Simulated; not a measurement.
# NbP2: the cost of one run

Method: DFT PBEsol, scalar-relativistic, plane waves, PAW.

3 further runs of the same task are left out: 1 that didn't finish, 2 set aside as unsound or not needed.

### 1 The system as given

Symmetry: Cmc2_1, No. 36, orthorhombic system. Conventional cell: a = 3.124 Å, b = 11.139 Å, c = 4.953 Å, α = 90.00°, β = 90.00°, γ = 90.00°. Around Mo (site symmetry m) lie 7 P at 2.47 to 2.48 Å. P (site symmetry m) is surrounded by 1 P at 2.16 Å and 4 Mo at 2.47 Å. Around P (site symmetry m) lie 1 P at 2.16 Å and 3 Mo at 2.47 to 2.48 Å.

As a file:

```
CELL_PARAMETERS angstrom
1.56197 -5.56966 0.00000
1.56197 5.56966 0.00000
0.00000 0.00000 4.95324
ATOMIC_POSITIONS crystal
Mo 0.90678 0.09322 0.49768
Mo 0.09322 0.90678 0.99768
P 0.56990 0.43010 0.37992
P 0.43010 0.56990 0.87992
P 0.29680 0.70320 0.19740
P 0.70320 0.29680 0.69740
```

It goes back to an entry of the Materials Project, which need not be the stable form.

It is the result of an earlier relaxation at this level (volume 14.36 Å³/atom; gap on the mesh: none (metal)).

### 2 Mo → Nb: the starting cell

The start of NbP2: fractional positions of relaxed MoP2, cell scaled by 1.018, a guess from tabulated radii.

### 3 Quick check of gap, pressure and forces (NbP2)

File input.yaml:

```yaml
crystal:
  lattice:
    - [1.5901122354, -5.6700121958, 0.0]
    - [1.5901122354, 5.6700121958, 0.0]
    - [0.0, 0.0, 5.0424907442]
  atoms:
    - { symbol: Nb, position: [0.9067820098, 0.0932179902, 0.4976817459] }
    - { symbol: Nb, position: [0.0932179902, 0.9067820098, 0.9976817459] }
    - { symbol: P, position: [0.5698956684, 0.4301043316, 0.3799157268] }
    - { symbol: P, position: [0.4301043316, 0.5698956684, 0.8799157268] }
    - { symbol: P, position: [0.2967965021, 0.7032034979, 0.1974035373] }
    - { symbol: P, position: [0.7032034979, 0.2967965021, 0.6974035373] }
basis:
  ecutwfc: 420
kpoints:
  mp_grid: { grid: [6, 6, 4] }
hamiltonian:
  xc: pbesol
scf:
  occupations: { method: gaussian, width: 0.1 }
output:
  forces: true
  stress: true
  eigenvalues: true
```

Run with:

```
> dft run input.yaml --threads 1 --pin off --max-ram 2560MiB --backend cpu --events-out ev --progress --plain --runs-dir out
```

Q: Estimate wall time and peak memory on 1 thread of Intel Xeon 6975P-C (Granite Rapids), shared host.

About 4.6 s, with a peak of 0.42 GiB.
